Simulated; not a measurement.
# LiNbBr: one candidate of a structure search

Aim: relax a trial structure of LiNbBr and see where it ends.

Method: DFT PBE, scalar-relativistic, plane waves, PAW.

1 further run of the same task is left out (set aside as unsound or not needed).

### 1 The system as given

Symmetry: Cmmm, No. 65, orthorhombic system. Conventional cell: a = 6.039 Å, b = 6.179 Å, c = 3.782 Å, α = 90.00°, β = 90.00°, γ = 90.00°. Li (site symmetry mmm) is surrounded by 2 Br at 1.89 Å. Around Nb (site symmetry mmm) lie 4 Li at 3.02 to 3.09 Å. Br (site symmetry mmm) has 2 Li at 1.89 Å as nearest neighbours.

Coordinates:

```
CELL_PARAMETERS angstrom
3.01941 -3.08964 0.00000
3.01941 3.08964 0.00000
0.00000 0.00000 3.78188
ATOMIC_POSITIONS crystal
Li 0.50000 0.50000 0.00000
Nb 0.00000 0.00000 0.00000
Br 0.50000 0.50000 0.50000
```

A structure generator made this guess: random cell by space group and Wyckoff sites (Cmmm, No. 65). Lengths come from tabulated atomic sizes and are only a guess.

### 2 Probe: one point on a coarse mesh

input.yaml

```yaml
crystal:
  lattice:
    - [3.01940952, -3.08964364, 0.0]
    - [3.01940952, 3.08964364, 0.0]
    - [0.0, 0.0, 3.7818773]
  atoms:
    - { symbol: Li, position: [0.5, 0.5, 0.0] }
    - { symbol: Nb, position: [0.0, 0.0, 0.0] }
    - { symbol: Br, position: [0.5, 0.5, 0.5] }
basis:
  ecutwfc: 420
kpoints:
  mp_grid: { grid: [4, 4, 4] }
hamiltonian:
  xc: pbe
scf:
  occupations: { method: gaussian, width: 0.1 }
  lower_state_search: "off"
output:
  forces: true
  stress: true
  eigenvalues: true
```

Started as:

```bash
dft run input.yaml --threads 1 --pin off --max-ram 2048MiB --backend cpu --events-out ev --progress --plain --runs-dir out
```

What it wrote, cut to the lines that bear on the results:

```text
Warning: RAYON_NUM_THREADS=1 ignored (pool sized by the plan → 1); use --threads N
[...]
Pseudopotentials: kind: paw
Pseudopotential: Li, paw, valence charge 3, recommended cutoff 420 eV (normal), Li.paw
Pseudopotential: Nb, paw, valence charge 13, recommended cutoff 420 eV (normal), Nb.paw
Pseudopotential: Br, paw, valence charge 7, recommended cutoff 420 eV (normal), Br.paw
Functional definition: PBE
[...]
Crystal: 3 atoms, lattice volume = 70.562 Å³
Basis set: ecut = 420 eV, 1389 PW (Γ), exchange–correlation on 60×60×54 points (8 copies of the dense FFT grid, shifted against one another)
Bands: 16, of which v1, the nominal top of the filled ones, is band 12 counted from 1 (11 counted from 0)
Symmetry: 8 space group operations
[...]
SCF converged after 7 iterations
Free energy (F): -7535.092097 eV
[...]
E sigma→0 (E₀):  -7535.078201 eV
Entropy (-TS):   -0.027791 eV (-9.264 meV/atom)
Fermi energy:    7.179454 eV
[...]
--- Forces (eV/Å), atoms counted from 1 ---
  atom   1  Li     0.00000000     0.00000000     0.00000000
  atom   2  Nb     0.00000000     0.00000000     0.00000000
  atom   3  Br     0.00000000     0.00000000     0.00000000
[...]
--- Stress (GPa, compression-positive) ---
       -8.483356       0.000000       0.000000
        0.000000      -8.810478       0.000000
        0.000000       0.000000      29.029722
  P = ⅓ Tr σ = 3.9120 GPa (39.120 kbar)
--- Band table (eV; the first three rows and the last of 21) ---
  k-point 0: bands = ["-48.3931", "-39.0175", "-24.4170", "-24.4100", "-24.4053", "-9.4917", "1.4672", "2.5187", "2.5834", "4.9225", "6.1791", "6.2487", "7.4231", "7.9967", "8.0336", "13.5184"]
[...]
```

Wall time 1.7 s (1 thread of Arm Neoverse V1, shared host); peak memory 0.31 GiB.

From the probe: pressure 3.9 GPa, largest force 0.00 eV/Å, gap on this mesh none (metal). A guess like this is first relaxed loosely on the coarse mesh.

(Continued in part 2 of 3.)
